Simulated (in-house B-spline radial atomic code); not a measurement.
# Mt⁴⁰⁺: binding energies from hole states

How tightly is each shell of Mt⁴⁰⁺ bound, and how much do the other electrons relax when one leaves?

Method: Dirac-Hartree-Fock, average of configuration, Fermi nucleus, basis-set limit. Code: in-house B-spline radial atomic code version 1.

## 1. Starting point

* element: meitnerium (Z = 109)
* charge: +40
* electrons: 69
* configuration: [Xe] 4f14 5d1
* Hamiltonian: Dirac-Coulomb
* nucleus: Fermi, rms radius 6.020 fm

The outer shells:

[Xe] 4f14 5d1
```
[Xe] core
4f [↑↓][↑↓][↑↓][↑↓][↑↓][↑↓][↑↓]
5d [↑ ][  ][  ][  ][  ]
```

The boxes draw the filling by Hund's rule, which heavy ions in jj coupling don't follow; these runs average over all states of the configuration.

The run's settings:

```ini
Z = 109
electrons = 69.0
configuration = [Xe] 4f14 5d1
hamiltonian = dirac
method = hf
spin_polarised = False
nucleus = fermi
rms_radius = 6.019619753085271
mass_number = 277
atomic_mass = 277.153525
speed_of_light = 137.035999084
```

The reference is known from an earlier run: -43131.626249 hartree in all. Up to eight levels, counted from the top:

```tsv
orbital	occupation	energy (eV)	<r> (bohr)
4d5/2	6	-2730.67	0.2761
4f5/2	6	-2254.35	0.2542
4f7/2	8	-2221.96	0.2591
5s1/2	2	-1934.26	0.4546
5p1/2	2	-1818.29	0.4587
5p3/2	4	-1600.72	0.5182
5d3/2	0.4	-1440.50	0.5291
5d5/2	0.6	-1404.64	0.5444
```

## 2. The 1s hole

The settings differ from step 1 so:

```diff
@@ -1,4 +1,4 @@
 Z = 109
-electrons = 69.0
-configuration = [Xe] 4f14 5d1
+electrons = 68.0
+configuration = 1s1 2s2 2p6 3s2 3p6 3d10 4s2 4p6 4d10 4f14 5s2 5p6 5d1
 hamiltonian = dirac
```

Results of the run (chosen fields of its result record, rounded):

```text
status: converged
scf [iteration, energy, orbital gradient]:
  - [1, -36196.9705925, 9.87]
  - [2, -36476.7663599, 3.16]
  - [3, -36508.4992639, 1.09]
  - [4, -36512.4110561, 0.368]
  - [5, -36512.8625181, 0.119]
  - [6, -36512.920453, 0.00264]
  - [7, -36512.9204709, 0.000158]
  - [8, -36512.920471, 9.06e-06]
  - [9, -36512.920471, 1.34e-07]
energy [hartree]: {"total": -36512.920471, "kinetic": 49415.9953822, "nuclear": -96511.2239784, "coulomb": 11064.5487574, "exact_exchange": -482.240632179}
breit [hartree]: {"gaunt": 42.92891, "retardation": -5.543091, "frequency_dependence": -1.251633}
qed [hartree]: {"self_energy": 48.7179, "uehling": -16.04513, "wichmann_kroll": 0.9963788}
recoil [hartree]: 0.04060858
total_with_corrections [hartree]: -36443.0765295
orbitals [hartree, bohr; first row names the columns]:
  - ["name", "occ", "eps", "<r>"]
  - ["1s1/2", 1.0, -6709.5819, 0.010327]
  - ["2s1/2", 2.0, -1402.4304, 0.042074]
  - ["2p1/2", 2.0, -1372.6864, 0.03278]
  - ["2p3/2", 4.0, -1018.515, 0.045614]
  - ["3s1/2", 2.0, -416.50482, 0.11079]
  - ["3p1/2", 2.0, -400.20519, 0.10238]
  - ["3p3/2", 4.0, -314.05969, 0.12501]
  - ["3d3/2", 4.0, -286.32768, 0.10671]
  - ["3d5/2", 6.0, -271.06585, 0.11301]
  - ["4s1/2", 2.0, -155.39914, 0.23628]
  - ["4p1/2", 2.0, -147.10791, 0.23131]
  - ["4p3/2", 4.0, -122.05365, 0.27052]
  - ["4d3/2", 4.0, -108.37529, 0.26167]
  - ["4d5/2", 6.0, -104.0973, 0.2723]
  - ["4f5/2", 6.0, -86.312115, 0.25025]
  - ["4f7/2", 8.0, -85.055395, 0.25516]
  - ["5s1/2", 2.0, -73.734056, 0.44837]
  - ["5p1/2", 2.0, -69.576875, 0.45097]
  - ["5p3/2", 4.0, -61.188931, 0.51015]
  - ["5d3/2", 0.4, -55.203464, 0.51978]
  - ["5d5/2", 0.6, -53.806134, 0.53508]
sum_r [bohr^k]: {"-1": 885.851, "1": 14.98255, "2": 5.103563}
energy_minus_base [hartree]: 6618.70578
energy_minus_base_with_corrections [hartree]: 6568.47225
```

Wall time 0.81 s (1 thread, shared host).

energy_minus_base is the energy less that of the reference run.

## 3. The 2s hole

The settings differ from step 2 so:

```diff
@@ -2,3 +2,3 @@
 electrons = 68.0
-configuration = 1s1 2s2 2p6 3s2 3p6 3d10 4s2 4p6 4d10 4f14 5s2 5p6 5d1
+configuration = 1s2 2s1 2p6 3s2 3p6 3d10 4s2 4p6 4d10 4f14 5s2 5p6 5d1
 hamiltonian = dirac
```

Result record:

```text
status: converged
scf [iteration, energy, orbital gradient]:
  - [1, -41442.5195401, 9.87]
  - [2, -41721.1290675, 3.14]
  - [3, -41752.197789, 1.08]
  - [4, -41756.0355335, 0.367]
  - [5, -41756.4805006, 0.118]
  - [6, -41756.5371941, 0.00304]
  - [7, -41756.5372099, 0.000159]
  - [8, -41756.5372099, 9.79e-06]
  - [9, -41756.5372099, 1.28e-07]
energy [hartree]: {"total": -41756.5372099, "kinetic": 57426.9338258, "nuclear": -109915.437778, "coulomb": 11276.3860586, "exact_exchange": -544.419316418}
breit [hartree]: {"gaunt": 74.20118, "retardation": -7.540187, "frequency_dependence": -2.350029}
qed [hartree]: {"self_energy": 70.05694, "uehling": -23.60907, "wichmann_kroll": 1.476361}
recoil [hartree]: 0.04120169
total_with_corrections [hartree]: -41644.2608086
orbitals [hartree, bohr; first row names the columns]:
  - ["name", "occ", "eps", "<r>"]
  - ["1s1/2", 2.0, -6647.7781, 0.010342]
  - ["2s1/2", 1.0, -1394.7523, 0.042409]
  - ["2p1/2", 2.0, -1356.4499, 0.033106]
  - ["2p3/2", 4.0, -1011.2799, 0.045863]
  - ["3s1/2", 2.0, -414.39229, 0.11116]
  - ["3p1/2", 2.0, -397.40937, 0.10298]
  - ["3p3/2", 4.0, -312.87052, 0.12541]
  - ["3d3/2", 4.0, -286.07308, 0.1069]
  - ["3d5/2", 6.0, -270.95253, 0.11315]
  - ["4s1/2", 2.0, -154.84008, 0.23698]
  - ["4p1/2", 2.0, -146.36498, 0.23233]
  - ["4p3/2", 4.0, -121.73808, 0.27117]
  - ["4d3/2", 4.0, -108.30985, 0.26192]
  - ["4d5/2", 6.0, -104.07372, 0.27246]
  - ["4f5/2", 6.0, -86.408429, 0.25006]
  - ["4f7/2", 8.0, -85.14871, 0.25497]
  - ["5s1/2", 2.0, -73.552212, 0.44945]
  - ["5p1/2", 2.0, -69.338269, 0.45252]
  - ["5p3/2", 4.0, -61.083264, 0.51107]
  - ["5d3/2", 0.4, -55.181973, 0.5201]
  - ["5d5/2", 0.6, -53.797549, 0.53526]
sum_r [bohr^k]: {"-1": 1009.02, "1": 14.97241, "2": 5.115707}
energy_minus_base [hartree]: 1375.08904
energy_minus_base_with_corrections [hartree]: 1367.28797
```

Wall time 0.87 s (1 thread, shared host).

Radial density 4πr²n(r) and radial functions P(r) = rR(r):

```tsv
r (bohr)	4πr²n	2s1/2	5d5/2
0.00107	61.55	1.9821	0.0001
0.00159	90.13	2.3396	0.0002
0.00236	124.5	2.6401	0.0005
0.00349	158.4	2.7713	0.0016
0.00517	181.3	2.5618	0.0046
0.00766	182.2	1.7883	0.0132
0.0113	166.5	0.3013	0.0357
0.0168	164.4	-1.8462	0.0925
0.0249	191.0	-3.9290	0.2161
0.0369	192.5	-4.7892	0.4357
0.0546	167.1	-3.7397	0.6934
0.0809	211.8	-1.7139	0.7111
0.120	188.8	-0.3849	0.0876
0.177	151.6	-0.0332	-0.8711
0.263	149.1	0.0015	-0.7223
0.389	60.42	0.0000	0.9227
0.577	22.83	-0.0007	1.6224
0.854	1.653	-0.0002	0.6257
1.26	0.006518	0.0000	0.0532
1.87	3.675e-07	0.0000	0.0005
```

On the record's full grid the radial density has clear maxima near r = 0.0063, 0.030, 0.098, 0.22 bohr.

X-ray form factor of the spherical density:

```tsv
sinθ/λ (1/Å)	f (electrons)
0	68.000
0.1	67.625
0.2	66.522
0.3	64.756
0.4	62.427
0.6	56.582
0.8	50.028
1	43.629
1.4	33.002
1.8	25.486
2.5	17.407
4	10.911
6	6.495
```

## 4. The 2p1/2 hole

In configurations, a minus sign after the shell means j = l − 1/2 and a plus sign j = l + 1/2; the count of electrons follows.

The settings differ from step 3 so:

```diff
@@ -2,3 +2,3 @@
 electrons = 68.0
-configuration = 1s2 2s1 2p6 3s2 3p6 3d10 4s2 4p6 4d10 4f14 5s2 5p6 5d1
+configuration = 1s2 2s2 2p-1 2p+4 3s2 3p6 3d10 4s2 4p6 4d10 4f14 5s2 5p6 5d1
 hamiltonian = dirac
```

Result record:

```text
status: converged
scf [iteration, energy, orbital gradient]:
  - [1, -41481.0586577, 9.87]
  - [2, -41759.7525996, 3.14]
  - [3, -41791.0076257, 1.09]
  - [4, -41794.8660875, 0.368]
  - [5, -41795.3128296, 0.119]
  - [6, -41795.3698711, 0.00285]
  - [7, -41795.3698879, 0.000159]
  - [8, -41795.369888, 9.57e-06]
  - [9, -41795.369888, 1.37e-07]
energy [hartree]: {"total": -41795.369888, "kinetic": 57464.0749274, "nuclear": -109951.200128, "coulomb": 11237.5973123, "exact_exchange": -545.841999549}
breit [hartree]: {"gaunt": 71.01732, "retardation": -7.355086, "frequency_dependence": -2.345597}
qed [hartree]: {"self_energy": 73.99561, "uehling": -24.94622, "wichmann_kroll": 1.544483}
recoil [hartree]: 0.04669203
total_with_corrections [hartree]: -41683.412687
orbitals [hartree, bohr; first row names the columns]:
  - ["name", "occ", "eps", "<r>"]
  - ["1s1/2", 2.0, -6656.476, 0.010332]
  - ["2s1/2", 2.0, -1395.0073, 0.042266]
  - ["2p1/2", 1.0, -1361.9806, 0.03321]
  - ["2p3/2", 4.0, -1014.4109, 0.045781]
  - ["3s1/2", 2.0, -415.14732, 0.11109]
  - ["3p1/2", 2.0, -397.33196, 0.10287]
  - ["3p3/2", 4.0, -313.29061, 0.12528]
  - ["3d3/2", 4.0, -286.02879, 0.10689]
  - ["3d5/2", 6.0, -271.11193, 0.11306]
  - ["4s1/2", 2.0, -155.03036, 0.23676]
  - ["4p1/2", 2.0, -146.35736, 0.23229]
  - ["4p3/2", 4.0, -121.8488, 0.27095]
  - ["4d3/2", 4.0, -108.29769, 0.26192]
  - ["4d5/2", 6.0, -104.11656, 0.27233]
  - ["4f5/2", 6.0, -86.383857, 0.25011]
  - ["4f7/2", 8.0, -85.126478, 0.25501]
  - ["5s1/2", 2.0, -73.613161, 0.4491]
  - ["5p1/2", 2.0, -69.336862, 0.4525]
  - ["5p3/2", 4.0, -61.12038, 0.51076]
  - ["5d3/2", 0.4, -55.178539, 0.52011]
  - ["5d5/2", 0.6, -53.812074, 0.53508]
sum_r [bohr^k]: {"-1": 1009.391, "1": 14.97611, "2": 5.11289}
energy_minus_base [hartree]: 1336.25636
energy_minus_base_with_corrections [hartree]: 1328.13609
```

Wall time 0.84 s (1 thread, shared host).

## 5. The 2p3/2 hole

The settings differ from step 4 so:

```diff
@@ -2,3 +2,3 @@
 electrons = 68.0
-configuration = 1s2 2s2 2p-1 2p+4 3s2 3p6 3d10 4s2 4p6 4d10 4f14 5s2 5p6 5d1
+configuration = 1s2 2s2 2p-2 2p+3 3s2 3p6 3d10 4s2 4p6 4d10 4f14 5s2 5p6 5d1
 hamiltonian = dirac
```

Result record:

```text
status: converged
scf [iteration, energy, orbital gradient]:
  - [1, -41823.1767322, 9.87]
  - [2, -42101.5558964, 3.13]
  - [3, -42132.5560615, 1.08]
  - [4, -42136.3859043, 0.367]
  - [5, -42136.8300452, 0.118]
  - [6, -42136.8866151, 0.0027]
  - [7, -42136.8866315, 0.000159]
  - [8, -42136.8866316, 9.52e-06]
  - [9, -42136.8866316, 1.34e-07]
energy [hartree]: {"total": -42136.8866316, "kinetic": 58979.3754307, "nuclear": -111858.392536, "coulomb": 11295.3573874, "exact_exchange": -553.226913315}
breit [hartree]: {"gaunt": 74.59953, "retardation": -7.326405, "frequency_dependence": -1.787646}
qed [hartree]: {"self_energy": 74.52923, "uehling": -25.39104, "wichmann_kroll": 1.577923}
recoil [hartree]: 0.04416237
total_with_corrections [hartree]: -42020.6408824
orbitals [hartree, bohr; first row names the columns]:
  - ["name", "occ", "eps", "<r>"]
  - ["1s1/2", 2.0, -6644.355, 0.010339]
  - ["2s1/2", 2.0, -1391.7416, 0.042325]
  - ["2p1/2", 2.0, -1356.3012, 0.033134]
  - ["2p3/2", 3.0, -1012.0545, 0.046035]
  - ["3s1/2", 2.0, -414.57729, 0.11121]
  - ["3p1/2", 2.0, -397.23265, 0.10302]
  - ["3p3/2", 4.0, -312.63743, 0.12536]
  - ["3d3/2", 4.0, -286.07023, 0.10691]
  - ["3d5/2", 6.0, -270.76932, 0.11323]
  - ["4s1/2", 2.0, -154.88194, 0.23696]
  - ["4p1/2", 2.0, -146.32004, 0.23239]
  - ["4p3/2", 4.0, -121.68025, 0.27127]
  - ["4d3/2", 4.0, -108.31355, 0.26192]
  - ["4d5/2", 6.0, -104.03306, 0.27256]
  - ["4f5/2", 6.0, -86.419547, 0.25004]
  - ["4f7/2", 8.0, -85.157331, 0.25496]
  - ["5s1/2", 2.0, -73.565038, 0.44939]
  - ["5p1/2", 2.0, -69.323747, 0.45261]
  - ["5p3/2", 4.0, -61.063977, 0.51122]
  - ["5d3/2", 0.4, -55.183053, 0.52009]
  - ["5d5/2", 0.6, -53.784411, 0.5354]
sum_r [bohr^k]: {"-1": 1026.897, "1": 14.97153, "2": 5.117039}
energy_minus_base [hartree]: 994.739617
energy_minus_base_with_corrections [hartree]: 990.907894
```

Wall time 0.83 s (1 thread, shared host).

## 6. The 3s hole

The settings differ from step 5 so:

```diff
@@ -2,3 +2,3 @@
 electrons = 68.0
-configuration = 1s2 2s2 2p-2 2p+3 3s2 3p6 3d10 4s2 4p6 4d10 4f14 5s2 5p6 5d1
+configuration = 1s2 2s2 2p6 3s1 3p6 3d10 4s2 4p6 4d10 4f14 5s2 5p6 5d1
 hamiltonian = dirac
```

Result record:

```text
status: converged
scf [iteration, energy, orbital gradient]:
  - [1, -42417.1271027, 9.98]
  - [2, -42691.8269948, 3.69]
  - [3, -42721.5786934, 1.17]
  - [4, -42725.2747777, 0.364]
  - [5, -42725.7073593, 0.156]
  - [6, -42725.7616445, 0.00265]
  - [7, -42725.7616626, 0.000194]
  - [8, -42725.7616626, 1.15e-05]
  - [9, -42725.7616626, 1.49e-07]
energy [hartree]: {"total": -42725.7616626, "kinetic": 59277.8274242, "nuclear": -112865.343668, "coulomb": 11426.123202, "exact_exchange": -564.368621251}
breit [hartree]: {"gaunt": 78.04882, "retardation": -7.919491, "frequency_dependence": -2.287167}
qed [hartree]: {"self_energy": 73.82865, "uehling": -24.92693, "wichmann_kroll": 1.552315}
recoil [hartree]: 0.04253349
total_with_corrections [hartree]: -42607.4229271
orbitals [hartree, bohr; first row names the columns]:
  - ["name", "occ", "eps", "<r>"]
  - ["1s1/2", 2.0, -6632.2327, 0.010342]
  - ["2s1/2", 2.0, -1384.6715, 0.042438]
  - ["2p1/2", 2.0, -1346.8696, 0.033225]
  - ["2p3/2", 4.0, -1004.3908, 0.046017]
  - ["3s1/2", 1.0, -413.01376, 0.11186]
  - ["3p1/2", 2.0, -394.3252, 0.10348]
  - ["3p3/2", 4.0, -310.71851, 0.12602]
  - ["3d3/2", 4.0, -283.96263, 0.10757]
  - ["3d5/2", 6.0, -269.18673, 0.11378]
  - ["4s1/2", 2.0, -154.35783, 0.23743]
  - ["4p1/2", 2.0, -145.82692, 0.23311]
  - ["4p3/2", 4.0, -121.34138, 0.27196]
  - ["4d3/2", 4.0, -107.94274, 0.26284]
  - ["4d5/2", 6.0, -103.77028, 0.27329]
  - ["4f5/2", 6.0, -86.431361, 0.25036]
  - ["4f7/2", 8.0, -85.183822, 0.25521]
  - ["5s1/2", 2.0, -73.406434, 0.45028]
  - ["5p1/2", 2.0, -69.171367, 0.45361]
  - ["5p3/2", 4.0, -60.950791, 0.51217]
  - ["5d3/2", 0.4, -55.061842, 0.52133]
  - ["5d5/2", 0.6, -53.695498, 0.53637]
sum_r [bohr^k]: {"-1": 1036.121, "1": 14.94269, "2": 5.127504}
energy_minus_base [hartree]: 405.864586
energy_minus_base_with_corrections [hartree]: 404.125849
```

Wall time 0.83 s (1 thread, shared host).

## 7. The 3p1/2 hole

The settings differ from step 6 so:

```diff
@@ -2,3 +2,3 @@
 electrons = 68.0
-configuration = 1s2 2s2 2p6 3s1 3p6 3d10 4s2 4p6 4d10 4f14 5s2 5p6 5d1
+configuration = 1s2 2s2 2p6 3s2 3p-1 3p+4 3d10 4s2 4p6 4d10 4f14 5s2 5p6 5d1
 hamiltonian = dirac
```

Result record:

```text
status: converged
scf [iteration, energy, orbital gradient]:
  - [1, -42434.6253405, 9.86]
  - [2, -42709.802638, 3.59]
  - [3, -42739.7206864, 1.15]
  - [4, -42743.4371827, 0.365]
  - [5, -42743.8717557, 0.152]
  - [6, -42743.9263702, 0.00271]
  - [7, -42743.9263893, 0.000192]
  - [8, -42743.9263893, 1.07e-05]
  - [9, -42743.9263893, 1.24e-07]
energy [hartree]: {"total": -42743.9263893, "kinetic": 59300.3425679, "nuclear": -112891.774244, "coulomb": 11412.5387851, "exact_exchange": -565.033497967}
breit [hartree]: {"gaunt": 77.41048, "retardation": -7.888947, "frequency_dependence": -2.319531}
qed [hartree]: {"self_energy": 74.71355, "uehling": -25.2381, "wichmann_kroll": 1.567621}
recoil [hartree]: 0.04389853
total_with_corrections [hartree]: -42625.637426
orbitals [hartree, bohr; first row names the columns]:
  - ["name", "occ", "eps", "<r>"]
  - ["1s1/2", 2.0, -6633.9892, 0.01034]
  - ["2s1/2", 2.0, -1385.772, 0.042398]
  - ["2p1/2", 2.0, -1347.126, 0.033251]
  - ["2p3/2", 4.0, -1005.1266, 0.046007]
  - ["3s1/2", 2.0, -412.41263, 0.11157]
  - ["3p1/2", 1.0, -395.4523, 0.10377]
  - ["3p3/2", 4.0, -311.34972, 0.12591]
  - ["3d3/2", 4.0, -283.74646, 0.10753]
  - ["3d5/2", 6.0, -269.54139, 0.11371]
  - ["4s1/2", 2.0, -154.51892, 0.23745]
  - ["4p1/2", 2.0, -145.71976, 0.23296]
  - ["4p3/2", 4.0, -121.41371, 0.27185]
  - ["4d3/2", 4.0, -107.95692, 0.26277]
  - ["4d5/2", 6.0, -103.81191, 0.27318]
  - ["4f5/2", 6.0, -86.399503, 0.25043]
  - ["4f7/2", 8.0, -85.208105, 0.25508]
  - ["5s1/2", 2.0, -73.450588, 0.45008]
  - ["5p1/2", 2.0, -69.145886, 0.4537]
  - ["5p3/2", 4.0, -60.972727, 0.51201]
  - ["5d3/2", 0.4, -55.068436, 0.52125]
  - ["5d5/2", 0.6, -53.708892, 0.53623]
sum_r [bohr^k]: {"-1": 1036.374, "1": 14.94638, "2": 5.126501}
energy_minus_base [hartree]: 387.69986
energy_minus_base_with_corrections [hartree]: 385.91135
```

It took 0.79 s on 1 thread, shared host.

## 8. The 3p3/2 hole

The settings differ from step 7 so:

```diff
@@ -2,3 +2,3 @@
 electrons = 68.0
-configuration = 1s2 2s2 2p6 3s2 3p-1 3p+4 3d10 4s2 4p6 4d10 4f14 5s2 5p6 5d1
+configuration = 1s2 2s2 2p6 3s2 3p-2 3p+3 3d10 4s2 4p6 4d10 4f14 5s2 5p6 5d1
 hamiltonian = dirac
```

Result record:

```text
status: converged
scf [iteration, energy, orbital gradient]:
  - [1, -42519.7380504, 9.84]
  - [2, -42793.2081769, 3.65]
  - [3, -42822.6149548, 1.19]
  - [4, -42826.2798055, 0.395]
  - [5, -42826.710528, 0.15]
  - [6, -42826.764201, 0.00274]
  - [7, -42826.7642206, 0.00019]
  - [8, -42826.7642207, 1.19e-05]
  - [9, -42826.7642207, 1.15e-07]
energy [hartree]: {"total": -42826.7642207, "kinetic": 59670.0174029, "nuclear": -113372.649545, "coulomb": 11443.7481393, "exact_exchange": -567.880217412}
breit [hartree]: {"gaunt": 78.18886, "retardation": -7.890959, "frequency_dependence": -2.157366}
qed [hartree]: {"self_energy": 74.84266, "uehling": -25.36065, "wichmann_kroll": 1.576631}
recoil [hartree]: 0.04315784
total_with_corrections [hartree]: -42707.5218913
orbitals [hartree, bohr; first row names the columns]:
  - ["name", "occ", "eps", "<r>"]
  - ["1s1/2", 2.0, -6630.9195, 0.010342]
  - ["2s1/2", 2.0, -1384.2724, 0.042416]
  - ["2p1/2", 2.0, -1346.1329, 0.033229]
  - ["2p3/2", 4.0, -1003.562, 0.04606]
  - ["3s1/2", 2.0, -411.84227, 0.11162]
  - ["3p1/2", 2.0, -394.38213, 0.10353]
  - ["3p3/2", 3.0, -310.96909, 0.12643]
  - ["3d3/2", 4.0, -283.67347, 0.10765]
  - ["3d5/2", 6.0, -268.70379, 0.11385]
  - ["4s1/2", 2.0, -154.40391, 0.23764]
  - ["4p1/2", 2.0, -145.76977, 0.23321]
  - ["4p3/2", 4.0, -121.26427, 0.2718]
  - ["4d3/2", 4.0, -107.88997, 0.26298]
  - ["4d5/2", 6.0, -103.70945, 0.27348]
  - ["4f5/2", 6.0, -86.407484, 0.25051]
  - ["4f7/2", 8.0, -85.12412, 0.25549]
  - ["5s1/2", 2.0, -73.416616, 0.45028]
  - ["5p1/2", 2.0, -69.153748, 0.45373]
  - ["5p3/2", 4.0, -60.925996, 0.51233]
  - ["5d3/2", 0.4, -55.044007, 0.52151]
  - ["5d5/2", 0.6, -53.67459, 0.5366]
sum_r [bohr^k]: {"-1": 1040.788, "1": 14.93612, "2": 5.128253}
energy_minus_base [hartree]: 304.862028
energy_minus_base_with_corrections [hartree]: 304.026885
```

Run time: 0.81 s. Hardware: 1 thread, shared host.

## 9. Binding energies

| hole | ΔSCF (eV) | with Breit, QED, recoil (eV) | −ε of the parent (eV) | −ε less ΔSCF (eV) |
| --- | --- | --- | --- | --- |
| 1s | 180104.2 | 178737.2 | 180209.2 | 105.08 |
| 2s | 37418.1 | 37205.8 | 37472.4 | 54.30 |
| 2p1/2 | 36361.4 | 36140.4 | 36423.3 | 61.90 |
| 2p3/2 | 27068.2 | 26964.0 | 27119.2 | 50.97 |
| 3s | 11044.1 | 10996.8 | 11068.9 | 24.79 |
| 3p1/2 | 10549.9 | 10501.2 | 10576.7 | 26.87 |
| 3p3/2 | 8295.72 | 8272.99 | 8317.16 | 21.44 |

**Reading.** Every ΔSCF value lies below −ε, since the other electrons relax into the hole: by 105.1 eV for 1s and 21.44 eV for 3p3/2. The difference of the 1s and 2p3/2 holes gives a Kα1 line at 151773.3 eV for this charge state (with Breit, QED and recoil). The spin-orbit splitting of the 2p hole is 9176.45 eV with those corrections. Values are for the free ion, measured from the vacuum level.
